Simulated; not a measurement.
# CO2 (CO2-I): the structure under pressure, part 2 of 4

Aim: for CO2 (CO2-I), follow the structure under pressure.

DFT PBE+D3(BJ), scalar-relativistic, plane waves, PAW.

### 3 Cell and atoms relaxed at 10 GPa

It takes the final geometry of step 2.

input.yaml

```yaml
crystal:
  lattice:
    - [5.1952713972, 0.0, 0.0]
    - [0.0, 5.1952713972, 0.0]
    - [0.0, 0.0, 5.1952713972]
  atoms:
    - { symbol: C, position: [0.0, 0.0, 0.0] }
    - { symbol: C, position: [0.5, 0.0, 0.5] }
    - { symbol: C, position: [0.5, 0.5, 0.0] }
    - { symbol: C, position: [0.0, 0.5, 0.5] }
    - { symbol: O, position: [0.1294760949, 0.1294760949, 0.1294760949] }
    - { symbol: O, position: [0.8705239051, 0.8705239051, 0.8705239051] }
    - { symbol: O, position: [0.3705239051, 0.8705239051, 0.6294760949] }
    - { symbol: O, position: [0.6294760949, 0.1294760949, 0.3705239051] }
    - { symbol: O, position: [0.6294760949, 0.3705239051, 0.8705239051] }
    - { symbol: O, position: [0.3705239051, 0.6294760949, 0.1294760949] }
    - { symbol: O, position: [0.8705239051, 0.6294760949, 0.3705239051] }
    - { symbol: O, position: [0.1294760949, 0.3705239051, 0.6294760949] }
scf:
  occupations: { method: fixed }
output:
  forces: true
  stress: true
  eigenvalues: true
hamiltonian:
  xc: pbe
  dispersion: d3bj
basis:
  ecutwfc: 600
kpoints:
  mp_grid: { grid: [4, 4, 4] }
relax:
  f_tol: 0.003
  max_steps: 60
  cell: { stress_tol: 0.03, p_target: 10 }
```

Started as:

```console
$ dft run input.yaml --threads 3 --pin off --max-ram 8192MiB --backend cpu --events-out ev --progress --plain --runs-dir out
```

The program printed:

```text
Warning: RAYON_NUM_THREADS=3 ignored (pool sized by the plan → 3); use --threads N
Engine: dft, aarch64-unknown-linux-gnu
Pseudopotentials: kind: paw
Pseudopotential: C, paw, valence charge 4, recommended cutoff 420 eV (normal), C.paw
Pseudopotential: O, paw, valence charge 6, recommended cutoff 420 eV (normal), O.paw
Functional definition: PBE
  parameter kappa = 0.804
  parameter beta = 0.06672455060314922
  exchange = pbe_x(kappa = kappa, mu = beta*pi^2/3)
  correlation = pbe_c(beta = beta)
Crystal: 12 atoms, lattice volume = 140.225 Å³
Basis set: ecut = 600 eV, 4697 PW (Γ), exchange–correlation on 90×90×90 points (8 copies of the dense FFT grid, shifted against one another)
Bands: 44, of which v1, the nominal top of the filled ones, is band 32 counted from 1 (31 counted from 0)
Symmetry: 24 space group operations
Space group: Pa-3 (ITA 205), of the structure as read, at distance tolerance 5.2e-5 Å
k-points: 11 of 64
Non-local potential: C, projectors of the file, l = 0: 2, l = 1: 2, l = 2: 1
Non-local potential: O, projectors of the file, l = 0: 2, l = 1: 2, l = 2: 1
PAW form: soft (Blöchl's): semilocal exchange-correlation on the pseudo side does not see the compensation charge
PAW one-centre angular grid: C, 110 points (default); XC on 64 Gauss nodes
PAW one-centre angular grid: O, 110 points (default); XC on 64 Gauss nodes
Initial density: superposition of atomic densities (neutral atoms: chi_scale 0, normalization atom), corrected by the library's trained network
Initial wavefunctions: pseudopotential atomic-orbital guess
Functional: x = pbe(κ = 0.804, μ = 0.2195149727645171), c = pbe(β = 0.06672455060314922)
SCF iter   1: F=—  HF=-5540.010858 eV  |F-HF|=—  |Δ(HF+E_count)|=         —  Δρ=7.42e-3  dr2=5.57e-2  ethr=1.77e-3  ⟨swp⟩=5.1  Hψ=1902  notcnv=0  defer=92
preconditioner: auto → Resta (q_TF=auto, 2.394 Å⁻¹)  ε∞=3.4  [insulator: Δε(μ)=7.086 eV  Ē_g=16.343 eV  n_scr=26 (ndim 8)  ℏωp=25.1 eV  f_vac=0.072  ε∞_Penn≈3.4]
SCF iter   2: F=—  HF=-5540.003182 eV  |F-HF|=—  |Δ(HF+E_count)|=   7.68e-3  Δρ=2.52e-3  dr2=2.81e-3  ethr=8.71e-5  ⟨swp⟩=2.0  Hψ=913  notcnv=0  defer=102
SCF iter   3: F=—  HF=-5540.004180 eV  |F-HF|=—  |Δ(HF+E_count)|=   9.98e-4  Δρ=1.16e-3  dr2=5.37e-4  ethr=4.39e-6  ⟨swp⟩=2.0  Hψ=790  notcnv=0  defer=102
SCF iter   4: F=—  HF=-5540.005086 eV  |F-HF|=—  |Δ(HF+E_count)|=   9.06e-4  Δρ=2.61e-4  dr2=4.30e-5  ethr=8.39e-7  ⟨swp⟩=2.1  Hψ=714  notcnv=0  defer=102
SCF iter   5: F=—  HF=-5540.005092 eV  |F-HF|=—  |Δ(HF+E_count)|=   5.78e-6  Δρ=2.62e-5  dr2=1.34e-6  ethr=6.73e-8  ⟨swp⟩=2.2  Hψ=692  notcnv=0  defer=48
SCF iter   6: F=-5540.005094 eV  HF=-5540.005094 eV  |F-HF|=6.93e-8  |Δ(HF+E_count)|=   2.52e-6  Δρ=4.71e-6  dr2=3.48e-8  ethr=1.56e-10  ⟨swp⟩=11.9  Hψ=2632  notcnv=0
SCF 1 converged in 6 iterations: F = -5540.005094 eV  dr2 = 3.48e-8
relax step   1: F+E_penalty+E_count = -5540.00509443 eV  Δ(F+E_penalty+E_count) = +0.000e0 eV  max|allowed force component| = 7.240e-4 eV/Å  Δτ_max = 0.0000 Å  P = +4.992 GPa  Ω = 140.225 Å³  (6 SCF iters, dr2 threshold 1.00e-7 eV, accepted)
Crystal: 12 atoms, lattice volume = 120.696 Å³
Basis set: ecut = 600 eV, 3959 PW (Γ), exchange–correlation on 90×90×90 points (8 copies of the dense FFT grid, shifted against one another)
Initial density: handed on by an earlier stage of this run
Initial wavefunctions: those handed on with the density
iter 1 solved again at ethr=4.27e-4 eV; its pass at ethr=3.10e-3 eV (dr2=2.73e-1 eV) is discarded
SCF iter   1: F=—  HF=-5539.088062 eV  |F-HF|=—  |Δ(HF+E_count)|=         —  Δρ=1.84e-2  dr2=2.62e-1  ethr=4.27e-4  ⟨swp⟩=1.0  Hψ=1930  notcnv=0  defer=68
preconditioner: auto → Resta (q_TF=auto, 2.455 Å⁻¹)  ε∞=3.6  [insulator: Δε(μ)=7.338 eV  Ē_g=16.785 eV  n_scr=26 (ndim 8)  ℏωp=27.0 eV  f_vac=0.027  ε∞_Penn≈3.6]
SCF iter   2: F=—  HF=-5539.020823 eV  |F-HF|=—  |Δ(HF+E_count)|=   6.72e-2  Δρ=9.13e-3  dr2=4.26e-2  ethr=4.09e-4  ⟨swp⟩=2.0  Hψ=732  notcnv=0  defer=101
SCF iter   3: F=—  HF=-5539.013993 eV  |F-HF|=—  |Δ(HF+E_count)|=   6.83e-3  Δρ=3.25e-3  dr2=8.81e-3  ethr=6.65e-5  ⟨swp⟩=2.6  Hψ=777  notcnv=0  defer=102
SCF iter   4: F=—  HF=-5539.013712 eV  |F-HF|=—  |Δ(HF+E_count)|=   2.81e-4  Δρ=6.78e-4  dr2=2.55e-4  ethr=1.38e-5  ⟨swp⟩=2.0  Hψ=763  notcnv=0  defer=102
SCF iter   5: F=—  HF=-5539.013975 eV  |F-HF|=—  |Δ(HF+E_count)|=   2.62e-4  Δρ=1.15e-4  dr2=9.29e-6  ethr=3.99e-7  ⟨swp⟩=2.0  Hψ=768  notcnv=0  defer=98
SCF iter   6: F=-5539.013994 eV  HF=-5539.013993 eV  |F-HF|=3.50e-7  |Δ(HF+E_count)|=   1.88e-5  Δρ=2.44e-5  dr2=5.07e-7  ethr=1.87e-9  ⟨swp⟩=11.0  Hψ=2621  notcnv=0
SCF 2 converged in 6 iterations: F = -5539.013994 eV  dr2 = 5.07e-7
relax step   2: F+E_penalty+E_count = -5539.01399366 eV  Δ(F+E_penalty+E_count) = +9.911e-1 eV  max|allowed force component| = 2.069e-2 eV/Å  Δτ_max = 0.0555 Å  P = +12.538 GPa  Ω = 120.696 Å³  energy of the carried Pulay correction = +5.544e-3 eV  (6 SCF iters, dr2 threshold 1.20e-6 eV, accepted)
Crystal: 12 atoms, lattice volume = 126.405 Å³
Basis set: ecut = 600 eV, 4169 PW (Γ), exchange–correlation on 90×90×90 points (8 copies of the dense FFT grid, shifted against one another)
iter 1 solved again at ethr=5.63e-5 eV; its pass at ethr=3.10e-3 eV (dr2=3.60e-2 eV) is discarded
SCF iter   1: F=—  HF=-5539.410525 eV  |F-HF|=—  |Δ(HF+E_count)|=         —  Δρ=6.07e-3  dr2=3.26e-2  ethr=5.63e-5  ⟨swp⟩=1.8  Hψ=2027  notcnv=0  defer=49
preconditioner: auto → Resta (q_TF=auto, 2.436 Å⁻¹)  ε∞=3.5  [insulator: Δε(μ)=7.320 eV  Ē_g=16.569 eV  n_scr=26 (ndim 8)  ℏωp=26.4 eV  f_vac=0.051  ε∞_Penn≈3.5]
SCF iter   2: F=—  HF=-5539.402147 eV  |F-HF|=—  |Δ(HF+E_count)|=   8.38e-3  Δρ=2.98e-3  dr2=5.33e-3  ethr=5.10e-5  ⟨swp⟩=2.0  Hψ=734  notcnv=0  defer=102
SCF iter   3: F=—  HF=-5539.401327 eV  |F-HF|=—  |Δ(HF+E_count)|=   8.20e-4  Δρ=1.09e-3  dr2=1.13e-3  ethr=8.33e-6  ⟨swp⟩=2.1  Hψ=794  notcnv=0  defer=102
SCF iter   4: F=—  HF=-5539.401233 eV  |F-HF|=—  |Δ(HF+E_count)|=   9.37e-5  Δρ=2.47e-4  dr2=3.80e-5  ethr=1.76e-6  ⟨swp⟩=2.8  Hψ=821  notcnv=0  defer=102
SCF iter   5: F=-5539.401288 eV  HF=-5539.401286 eV  |F-HF|=2.25e-6  |Δ(HF+E_count)|=   5.26e-5  Δρ=3.74e-5  dr2=1.14e-6  ethr=1.87e-9  ⟨swp⟩=8.8  Hψ=2805  notcnv=0
SCF 3 converged in 5 iterations: F = -5539.401288 eV  dr2 = 1.14e-6
relax step   3: F+E_penalty+E_count = -5539.40128818 eV  Δ(F+E_penalty+E_count) = -3.873e-1 eV  max|allowed force component| = 2.044e-2 eV/Å  Δτ_max = 0.0166 Å  P = +9.420 GPa  Ω = 126.405 Å³  energy of the carried Pulay correction = +3.815e-3 eV  (5 SCF iters, dr2 threshold 1.20e-6 eV, accepted)
Crystal: 12 atoms, lattice volume = 125.467 Å³
Basis set: ecut = 600 eV, 4139 PW (Γ), exchange–correlation on 90×90×90 points (8 copies of the dense FFT grid, shifted against one another)
iter 1 solved again at ethr=1.79e-6 eV; its pass at ethr=3.10e-3 eV (dr2=1.15e-3 eV) is discarded
SCF iter   1: F=—  HF=-5539.344764 eV  |F-HF|=—  |Δ(HF+E_count)|=         —  Δρ=9.88e-4  dr2=8.17e-4  ethr=1.79e-6  ⟨swp⟩=2.0  Hψ=1721  notcnv=0  defer=99
preconditioner: auto → Resta (q_TF=auto, 2.439 Å⁻¹)  ε∞=3.5  [insulator: Δε(μ)=7.339 eV  Ē_g=16.617 eV  n_scr=26 (ndim 8)  ℏωp=26.5 eV  f_vac=0.044  ε∞_Penn≈3.5]
SCF iter   2: F=—  HF=-5539.344473 eV  |F-HF|=—  |Δ(HF+E_count)|=   2.91e-4  Δρ=4.81e-4  dr2=1.31e-4  ethr=1.28e-6  ⟨swp⟩=2.6  Hψ=810  notcnv=0  defer=98
SCF iter   3: F=—  HF=-5539.344447 eV  |F-HF|=—  |Δ(HF+E_count)|=   2.59e-5  Δρ=1.74e-4  dr2=2.69e-5  ethr=2.04e-7  ⟨swp⟩=2.1  Hψ=728  notcnv=0  defer=99
SCF iter   4: F=-5539.344446 eV  HF=-5539.344445 eV  |F-HF|=9.04e-7  |Δ(HF+E_count)|=   2.46e-6  Δρ=3.53e-5  dr2=7.66e-7  ethr=1.32e-9  ⟨swp⟩=8.5  Hψ=2862  notcnv=0
SCF 4 converged in 4 iterations: F = -5539.344446 eV  dr2 = 7.66e-7
relax step   4: F+E_penalty+E_count = -5539.34444573 eV  Δ(F+E_penalty+E_count) = +5.684e-2 eV  max|allowed force component| = 8.151e-3 eV/Å  Δτ_max = 0.0026 Å  P = +9.920 GPa  Ω = 125.467 Å³  energy of the carried Pulay correction = +4.092e-3 eV  (4 SCF iters, dr2 threshold 8.42e-7 eV, accepted)
Crystal: 12 atoms, lattice volume = 125.407 Å³
iter 1 solved again at ethr=2.03e-8 eV; its pass at ethr=3.10e-3 eV (dr2=1.30e-5 eV) is discarded
SCF iter   1: F=—  HF=-5539.340766 eV  |F-HF|=—  |Δ(HF+E_count)|=         —  Δρ=9.22e-5  dr2=1.05e-5  ethr=2.03e-8  ⟨swp⟩=2.0  Hψ=1691  notcnv=0  defer=44
preconditioner: auto → Resta (q_TF=auto, 2.439 Å⁻¹)  ε∞=3.5  [insulator: Δε(μ)=7.337 eV  Ē_g=16.618 eV  n_scr=26 (ndim 8)  ℏωp=26.5 eV  f_vac=0.044  ε∞_Penn≈3.5]
SCF iter   2: F=—  HF=-5539.340765 eV  |F-HF|=—  |Δ(HF+E_count)|=   1.97e-6  Δρ=4.67e-5  dr2=2.27e-6  ethr=1.63e-8  ⟨swp⟩=2.2  Hψ=792  notcnv=0  defer=44
SCF iter   3: F=—  HF=-5539.340765 eV  |F-HF|=—  |Δ(HF+E_count)|=   2.36e-7  Δρ=1.75e-5  dr2=4.02e-7  ethr=3.54e-9  ⟨swp⟩=2.8  Hψ=830  notcnv=0  defer=44
SCF iter   4: F=—  HF=-5539.340765 eV  |F-HF|=—  |Δ(HF+E_count)|=   6.45e-8  Δρ=5.64e-6  dr2=2.24e-8  ethr=6.29e-10  ⟨swp⟩=2.0  Hψ=783  notcnv=0  defer=44
SCF iter   5: F=-5539.340765 eV  HF=-5539.340765 eV  |F-HF|=1.67e-9  |Δ(HF+E_count)|=   4.22e-8  Δρ=8.14e-7  dr2=6.00e-10  ethr=2.49e-11  ⟨swp⟩=6.2  Hψ=1957  notcnv=0
SCF 5 converged in 5 iterations: F = -5539.340765 eV  dr2 = 6.00e-10
relax step   5: F+E_penalty+E_count = -5539.34076487 eV  Δ(F+E_penalty+E_count) = +3.681e-3 eV  max|allowed force component| = 1.449e-5 eV/Å  Δτ_max = 0.0000 Å  P = +9.999 GPa  Ω = 125.407 Å³  energy of the carried Pulay correction = +4.110e-3 eV  (5 SCF iters, dr2 threshold 1.59e-8 eV, accepted)
Basis set: ecut = 600 eV, 4139 PW (Γ), exchange–correlation on 80×80×80 points (8 copies of the dense FFT grid, shifted against one another)
Initial wavefunctions: pseudopotential atomic-orbital guess (no wavefunctions were taken with the density)
iter 1 solved again at ethr=2.23e-7 eV; its pass at ethr=3.10e-3 eV (dr2=1.43e-4 eV) is discarded
SCF iter   1: F=—  HF=-5539.337341 eV  |F-HF|=—  |Δ(HF+E_count)|=         —  Δρ=1.76e-4  dr2=2.90e-6  ethr=2.23e-7  ⟨swp⟩=3.6  Hψ=3046  notcnv=0  defer=104
preconditioner: auto → Resta (q_TF=auto, 2.439 Å⁻¹)  ε∞=3.5  [insulator: Δε(μ)=7.337 eV  Ē_g=16.622 eV  n_scr=26 (ndim 8)  ℏωp=26.5 eV  f_vac=0.045  ε∞_Penn≈3.5]
SCF iter   2: F=—  HF=-5539.337246 eV  |F-HF|=—  |Δ(HF+E_count)|=   9.57e-5  Δρ=9.20e-5  dr2=8.04e-7  ethr=4.53e-9  ⟨swp⟩=2.6  Hψ=787  notcnv=0  defer=91
SCF iter   3: F=—  HF=-5539.337250 eV  |F-HF|=—  |Δ(HF+E_count)|=   4.25e-6  Δρ=8.37e-6  dr2=6.31e-8  ethr=1.26e-9  ⟨swp⟩=2.1  Hψ=785  notcnv=0  defer=92
SCF iter   4: F=—  HF=-5539.337250 eV  |F-HF|=—  |Δ(HF+E_count)|=   1.35e-8  Δρ=1.40e-6  dr2=7.67e-10  ethr=9.85e-11  ⟨swp⟩=2.0  Hψ=756  notcnv=0  defer=92
SCF iter   5: F=-5539.337250 eV  HF=-5539.337250 eV  |F-HF|=3.64e-12  |Δ(HF+E_count)|=  5.88e-10  Δρ=2.31e-7  dr2=2.57e-11  ethr=1.00e-12  ⟨swp⟩=9.7  Hψ=2767  notcnv=0
SCF 6 converged in 5 iterations: F = -5539.337250 eV  dr2 = 2.57e-11
relax step   6: F+E_penalty+E_count = -5539.33724981 eV  Δ(F+E_penalty+E_count) = +3.515e-3 eV  max|allowed force component| = 1.292e-3 eV/Å  Δτ_max = 0.0000 Å  P = +9.991 GPa  Ω = 125.407 Å³  stress off target by 9.38e-3 GPa  SCF on the basis re-selected at this cell (its energy is not comparable with the rows above)  (5 SCF iters)
basis re-selected at this cell: Δ(F+E_penalty+E_count) = +3.515e-3 eV, ΔP = -0.008 GPa vs the last step (what re-selecting the basis moved, of the pressure what is left beyond the Pulay correction that the steps carried, after the strain that the cell walked since its last selection, with what the two solves' SCF thresholds leave and, on support functions, any second-order correction that the steps lacked; it is no measure of the basis error at this ecutwfc). The dense FFT grid was sized anew with the basis: this SCF ran on 40×40×40 points, the steps before it on 45×45×45, so part of this shift can come from that change (see relax.cell in the input reference). This SCF's stress stands 9.38e-3 GPa from its target on what of the cell is left free (relax.cell.stress_tol is 3.00e-2 GPa) and its largest allowed force component is 1.29e-3 eV/Å (relax.f_tol is 3.00e-3 eV/Å): within both
SCF converged after 5 iterations
Free energy (F): -5539.337250 eV
Harris-Foulkes:  -5539.337250 eV  (|F-HF|=3.64e-12)
Internal energy: -5539.337250 eV  (E = F + TS)
E sigma→0 (E₀):  -5539.337250 eV
Fermi energy:    0.994533 eV
--- Per-component energies (eV) ---
  E_band       = -422.285800
  E_kinetic    = 1753.401101
  E_local      = -3940.929999  (includes V_loc(G=0)·N_el)
  E_nonlocal   = 503.113271
  E_hartree    = 1276.349166
  E_xc         = -769.336736
  E_vxc        = -972.916336  (∫ρ·V_xc dr)
  E_paw        = -1665.658673  (= ΣΔE_a)
  E_vpaw       = -317.657015  (= ΣTr[D̂ρ^β])
  E_aug_tail   = 0.004879  (compensation charges beyond the density's cutoff)
  E_ewald      = -2695.037522
  E_disp       = -1.242738  (pairwise vdW)
  E_smearing   = -0.000000  (= −TS)
  E_closure    = -0.000000  (closes the sum)
  Σ components = -5539.337250   (vs F -5539.337250, Δ=0.00e0)
--- Forces (eV/Å), atoms counted from 1 ---
  atom   1  C      0.00000000     0.00000000     0.00000000
  atom   2  C      0.00000000     0.00000000     0.00000000
  atom   3  C      0.00000000     0.00000000     0.00000000
  atom   4  C      0.00000000     0.00000000    -0.00000000
  atom   5  O      0.00129229     0.00129229     0.00129229
  atom   6  O     -0.00129229    -0.00129229    -0.00129229
  atom   7  O     -0.00129229    -0.00129229     0.00129229
  atom   8  O      0.00129229     0.00129229    -0.00129229
  atom   9  O      0.00129229    -0.00129229    -0.00129229
  atom  10  O     -0.00129229     0.00129229     0.00129229
  atom  11  O     -0.00129229     0.00129229    -0.00129229
  atom  12  O      0.00129229    -0.00129229     0.00129229
  max |Σ_I F_I| component: 6.72e-18 eV/Å
--- Stress (GPa, compression-positive) ---
        9.990620       0.000000       0.000000
        0.000000       9.990620       0.000000
        0.000000       0.000000       9.990620
  P = ⅓ Tr σ = 9.9906 GPa (99.906 kbar)
--- Band table (eV; the first three rows and the last of 11) ---
  k-point 0: bands = ["-20.2887", "-19.5953", "-19.5953", "-19.5953", "-18.8404", "-18.8404", "-18.8404", "-18.6406", "-4.8992", "-4.8992", "-4.8992", "-4.8860", "-4.8860", "-4.8860", "-4.2689", "-3.5153", "-3.5153", "-3.1839", "-3.0105", "-3.0105", "-3.0105", "-2.0387", "-2.0387", "-2.0387", "-0.6551", "-0.6551", "-0.6551", "0.5652", "0.5652", "0.5652", "0.9945", "0.9945", "8.3737", "8.5368", "8.5368", "8.5368", "9.1606", "9.1606", "10.0913", "10.0913", "10.0913", "12.8905", "12.8905", "12.8905"]
  k-point 1: bands = ["-20.2038", "-19.7225", "-19.5948", "-19.5948", "-18.8266", "-18.8178", "-18.8111", "-18.6698", "-5.1941", "-5.1724", "-5.0565", "-4.9806", "-4.4231", "-4.3697", "-4.2205", "-3.5775", "-3.4335", "-3.1972", "-3.1413", "-3.1250", "-2.8849", "-2.3050", "-2.2466", "-2.1658", "-0.4115", "-0.3606", "-0.2995", "0.5130", "0.5263", "0.6851", "0.7589", "0.9723", "8.4461", "8.5664", "8.6823", "8.8751", "9.0805", "9.1747", "9.7957", "9.9164", "9.9564", "12.0079", "13.1564", "13.1785"]
  k-point 2: bands = ["-19.9818", "-19.9818", "-19.5943", "-19.5943", "-18.8065", "-18.8065", "-18.7403", "-18.7403", "-5.2442", "-5.2442", "-5.1539", "-5.1539", "-4.0726", "-4.0726", "-3.9037", "-3.9037", "-3.4580", "-3.4580", "-3.0503", "-3.0503", "-2.6679", "-2.6679", "-2.4153", "-2.4153", "0.0735", "0.0735", "0.1744", "0.1744", "0.3699", "0.3699", "0.8743", "0.8743", "8.4829", "8.4829", "8.8974", "8.8974", "9.3494", "9.3494", "9.7101", "9.7101", "10.3756", "10.3756", "13.4645", "13.4645"]
  k-point 10: bands = ["-19.7699", "-19.7699", "-19.7699", "-19.7699", "-18.7997", "-18.7997", "-18.7997", "-18.7997", "-4.9842", "-4.9842", "-4.9842", "-4.9842", "-4.7213", "-4.7213", "-4.7213", "-4.7213", "-2.5423", "-2.5423", "-2.5423", "-2.5423", "-2.5131", "-2.5131", "-2.5131", "-2.5131", "0.2390", "0.2390", "0.2390", "0.2390", "0.3340", "0.3340", "0.3340", "0.3340", "8.4034", "8.4034", "8.4034", "8.4034", "10.0530", "10.0530", "10.0530", "10.0530", "11.5594", "11.5594", "11.5594", "11.5594"]
--- Relaxed structure (5 steps of the walk, 5 accepted, 1 SCFs on fresh bases) ---
  F+E_penalty+E_count = -5539.33724981 eV   max|allowed force component| = 1.292e-3 eV/Å   (the final SCF, on the basis selected at the relaxed cell)
  cell:  # Å, volume = 125.4073 Å³
    - [5.005425232210886, 4.006134902027991e-32, -2.8086478355647186e-35]
    - [3.595269847225379e-32, 5.005425232210886, 2.2273039250768296e-52]
    - [-2.8086478355647186e-35, 0.0, 5.005425232210886]
  atoms:
    - { symbol: C, position: [2.434718877724197e-20, -2.8857940269456065e-19, -8.331303659713023e-20] }
    - { symbol: C, position: [0.5, -2.8857940269456065e-19, 0.5] }
    - { symbol: C, position: [0.5, 0.5, -8.331303659713121e-20] }
    - { symbol: C, position: [2.4347188777243947e-20, 0.5, 0.5] }
    - { symbol: O, position: [0.13408686547765847, 0.13408686547765847, 0.13408686547765847] }
    - { symbol: O, position: [0.8659131345223415, 0.8659131345223415, 0.8659131345223415] }
    - { symbol: O, position: [0.36591313452234153, 0.8659131345223415, 0.6340868654776585] }
    - { symbol: O, position: [0.6340868654776585, 0.13408686547765847, 0.36591313452234153] }
    - { symbol: O, position: [0.6340868654776585, 0.36591313452234153, 0.8659131345223415] }
    - { symbol: O, position: [0.36591313452234153, 0.6340868654776585, 0.13408686547765847] }
    - { symbol: O, position: [0.8659131345223415, 0.6340868654776585, 0.36591313452234153] }
    - { symbol: O, position: [0.13408686547765847, 0.36591313452234153, 0.6340868654776585] }
```

It took 14 s on 3 threads of Arm Neoverse V1, shared host; peak memory 0.55 GiB.

The steps of the relaxation:

```
step  energy from step 1 (eV/cell)  largest force component (eV/Å)  pressure (GPa)  volume (Å³)
   1                        0.0000                          0.0007            4.99       140.22
   2                        0.9911                          0.0207           12.54       120.70
   3                        0.6038                          0.0204            9.42       126.41
   4                        0.6606                          0.0082            9.92       125.47
   5                        0.6643                          0.0000           10.00       125.41
   6                        0.6678                          0.0013            9.99       125.41
```

Step 1 is the start. Step 6 repeats the geometry before it on a plane-wave basis chosen anew for that cell, so its energy need not be comparable with the rows above.

«Before» is this run's own start.

|  | before | after | change |
| --- | --- | --- | --- |
| a (Å) | 5.195 | 5.005 | -3.7 % |
| b (Å) | 5.195 | 5.005 | -3.7 % |
| c (Å) | 5.195 | 5.005 | -3.7 % |
| volume (Å³/atom) | 11.69 | 10.45 | -10.6 % |
| shortest distance (Å) | 1.165 | 1.162 | -0.2 % |
| space group (0.01 Å) | Pa-3 | Pa-3 | same |

The run keeps the 24 symmetry operations of the start, so it could not have lowered the symmetry.

(Part 2 of 4 ends here.)
